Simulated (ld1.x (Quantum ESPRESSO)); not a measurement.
# Ag: generating and testing an RRKJ potential

Aim: build the potential from the settings below, then test how well it stands in for the atom: other configurations, scattering, ghost states and the plane-wave cutoff that it needs.

Method: ld1.x (Quantum ESPRESSO) 7.5, PBE, scalar-relativistic.

**1. Starting point**

The settings as typed:

- element: silver (Ag, Z = 47)
- type: norm-conserving RRKJ (Kleinman–Bylander form)
- frozen core: [Kr]
- valence charge: 11
- reference configuration: 4d10 5s1 5p0
- partial waves: 5s (bound): rc 2.60 bohr; 5p (bound, empty): rc 2.60 bohr; 4d (bound): rc 1.90 bohr
- local potential: the d channel
- core correction: not asked for

An earlier all-electron run gives the scale for the radii.

All-electron outer shells of the reference configuration (PBE, scalar-relativistic, ld1.x):

```json
{"shell": "4s", "level (eV)": "-95.05", "outermost node (bohr)": "0.44", "outermost maximum (bohr)": "0.82"}
{"shell": "4p", "level (eV)": "-58.57", "outermost node (bohr)": "0.44", "outermost maximum (bohr)": "0.87"}
{"shell": "4d", "level (eV)": "-7.44", "outermost node (bohr)": "0.43", "outermost maximum (bohr)": "1.04"}
{"shell": "5s", "level (eV)": "-4.40", "outermost node (bohr)": "1.11", "outermost maximum (bohr)": "2.49"}
{"shell": "5p", "level (eV)": "-0.74", "outermost node (bohr)": "1.25", "outermost maximum (bohr)": "3.86"}
```

**2. Generation**

Ag.in reads:

```
 &input
   title='Ag', zed=47., rel=1, dft='PBE', iswitch=3,
   config='[Kr] 4d10 5s1 5p0',
   nld=3, rlderiv=2.85, eminld=-3.0, emaxld=5.0, deld=0.02
 /
 &inputp
   pseudotype=2, tm=.false., rho0=0.005, lloc=2,
   nlcc=.false.,
   file_pseudopw='Ag.UPF', file_wfcaegen='ae.wfc', file_wfcncgen='nc.wfc', file_beta='beta', file_chi='chi'
 /
3
5S  1  0   1.00   0.00  2.60  2.60  0.0
5P  2  1   0.00   0.00  2.60  2.60  0.0
4D  3  2  10.00   0.00  1.90  1.90  0.0
 &test
   configts(1)='4d10 5s1 5p0'
 /
```

Started as:

```console
$ ld1.x < Ag.in > Ag.out
```

What the program wrote to Ag.out (without the banner and most projector matrices):

```text
     Program LD1 v.7.5
     --------------------------- All-electron run ----------------------------

     Ag
     scalar relativistic calculation

     atomic number is 47.00
     dft =PBE   lsd =0 sic =0 latt =0  beta=0.20 tr2=1.0E-14
     Exchange-correlation= PBE
                           (   1   4   3   4   0   0   0)
     mesh =1237 r(mesh) =  99.46963 a.u. xmin = -7.00 dx = 0.01250
     1 Ry =  13.60569312 eV, c = 137.03599908

     n l     nl                  e(Ry)          e(Ha)          e(eV)
     1 0     1S 1( 2.00)     -1861.7536      -930.8768    -25330.4483
     2 0     2S 1( 2.00)      -274.1154      -137.0577     -3729.5296
     2 1     2P 1( 6.00)      -245.8688      -122.9344     -3345.2153
     3 0     3S 1( 2.00)       -50.2523       -25.1262      -683.7174
     3 1     3P 1( 6.00)       -40.9750       -20.4875      -557.4932
     4 0     4S 1( 2.00)        -6.9861        -3.4931       -95.0511
     4 1     4P 1( 6.00)        -4.3046        -2.1523       -58.5668
     3 2     3D 1(10.00)       -26.3476       -13.1738      -358.4778
     4 2     4D 1(10.00)        -0.5471        -0.2735        -7.4433
     5 0     5S 1( 1.00)        -0.3237        -0.1619        -4.4046
     5 1     5P 1( 0.00)        -0.0541        -0.0271        -0.7367

     final scf error:  5.8E-15 reached in  29 iterations

     Etot =  -10632.075544 Ry,   -5316.037772 Ha, -144656.757108 eV

     Ekin =   11045.682223 Ry,    5522.841111 Ha,  150284.162659 eV
     Encl =  -25700.050737 Ry,  -12850.025369 Ha, -349667.003579 eV
     Eh   =    4320.465290 Ry,    2160.232645 Ha,   58782.924888 eV
     Exc  =    -298.172319 Ry,    -149.086160 Ha,   -4056.841075 eV

     normalization and overlap integrals

     s(1S/1S) =  1.000000  <r> =   0.0311  <r2> =    0.0013  r(max) =   0.0202
     s(2S/2S) =  1.000000  <r> =   0.1349  <r2> =    0.0215  r(max) =   0.1136
     s(2P/2P) =  1.000000  <r> =   0.1177  <r2> =    0.0169  r(max) =   0.0907
     s(3S/3S) =  1.000000  <r> =   0.3685  <r2> =    0.1553  r(max) =   0.3328
     s(3P/3P) =  1.000000  <r> =   0.3676  <r2> =    0.1569  r(max) =   0.3246
     s(4S/4S) =  1.000000  <r> =   0.9120  <r2> =    0.9431  r(max) =   0.8186
     s(4P/4P) =  1.000000  <r> =   1.0010  <r2> =    1.1499  r(max) =   0.8714
     s(3D/3D) =  1.000000  <r> =   0.3458  <r2> =    0.1425  r(max) =   0.2725
     s(4D/4D) =  1.000000  <r> =   1.4179  <r2> =    2.5077  r(max) =   1.0381
     s(5S/5S) =  1.000000  <r> =   3.1661  <r2> =   11.7172  r(max) =   2.4902
     s(5P/5P) =  1.000000  <r> =   5.3534  <r2> =   35.0967  r(max) =   3.8569

     ------------------------ End of All-electron run ------------------------

     --------------------- Generating NC pseudopotential ---------------------

      Generating local pot.: lloc=2, matching radius rcloc =   1.9000

      Wfc   5S  rcut= 2.585  Estimated cut-off energy=        6.71 Ry
      Using 4 Bessel functions for this wfc, rho(0) = 0.005
      This function has    0 nodes for 0 < r <    2.585

      Wfc   5P  rcut= 2.585  Estimated cut-off energy=       25.41 Ry
      This function has    0 nodes for 0 < r <    2.585

     ------------------- End of pseudopotential generation -------------------

     [... the all-electron block is printed once more ...]


     Computing logarithmic derivative in   2.83948
     Computing logarithmic derivative in   2.83948
     Computing the partial wave expansion
     R is outside the sphere for l=    0 j= 0.00
     R is outside the sphere for l=    1 j= 0.00
       no projector for channel:   2

     ---------------------- Testing the pseudopotential ----------------------

     Ag
     scalar relativistic calculation

     atomic number is 47.00   valence charge is 11.00
     dft =PBE   lsd =0 sic =0 latt =0  beta=0.20 tr2=1.0E-14
     mesh =1237 r(mesh) =  99.46963 xmin = -7.00 dx = 0.01250

     n l     nl             e AE (Ry)        e PS (Ry)    De AE-PS (Ry)
     3 2     4D   1(10.00)       -0.54707       -0.54707        0.00000
     1 0     5S   1( 1.00)       -0.32373       -0.32374        0.00000
     2 1     5P   1( 0.00)       -0.05415       -0.05415       -0.00000

     eps = 4.0E-15  iter = 33

     Etot =  -10632.075544 Ry,   -5316.037772 Ha, -144656.757108 eV
     Etotps =   -73.734418 Ry,     -36.867209 Ha,   -1003.207869 eV

     Ekin =      64.678277 Ry,      32.339138 Ha,     879.992787 eV
     Encl =    -198.731275 Ry,     -99.365637 Ha,   -2703.876735 eV
     Ehrt =      71.358103 Ry,      35.679052 Ha,     970.876456 eV
     Ecxc =     -11.512393 Ry,      -5.756197 Ha,    -156.634087 eV
     Epseu=       0.472869 Ry,       0.236434 Ha,       6.433710 eV

     ---------------------- End of pseudopotential test ----------------------
```

It took 2.9 s on 1 thread of Neoverse-V2, shared host. (Generation and the later configuration tests together.)

Partial waves on a coarse radial grid (AE all-electron, PS pseudo):

```
r (bohr)    4d AE   4d PS
   0.130  -0.3123  0.0088
   0.260  -0.4243  0.0651
   0.390  -0.1239  0.1936
   0.520   0.2648  0.3830
   0.650   0.5761  0.5918
   0.780   0.7732  0.7697
   0.910   0.8699  0.8816
   1.040   0.8951  0.9205
   1.170   0.8754  0.9013
   1.300   0.8303  0.8480
   1.430   0.7726  0.7811
   1.560   0.7104  0.7130
   1.690   0.6481  0.6485
   1.820   0.5884  0.5884
   1.950   0.5325  0.5325
   2.080   0.4809  0.4809
   2.210   0.4338  0.4338
   2.340   0.3910  0.3910
   2.470   0.3524  0.3524
   2.600   0.3175  0.3175
   2.730   0.2860  0.2860
   2.860   0.2577  0.2577
   2.990   0.2323  0.2323
   3.120   0.2094  0.2094
   3.250   0.1888  0.1888
   3.380   0.1703  0.1703
```

(Part 1 of 2 ends here.)
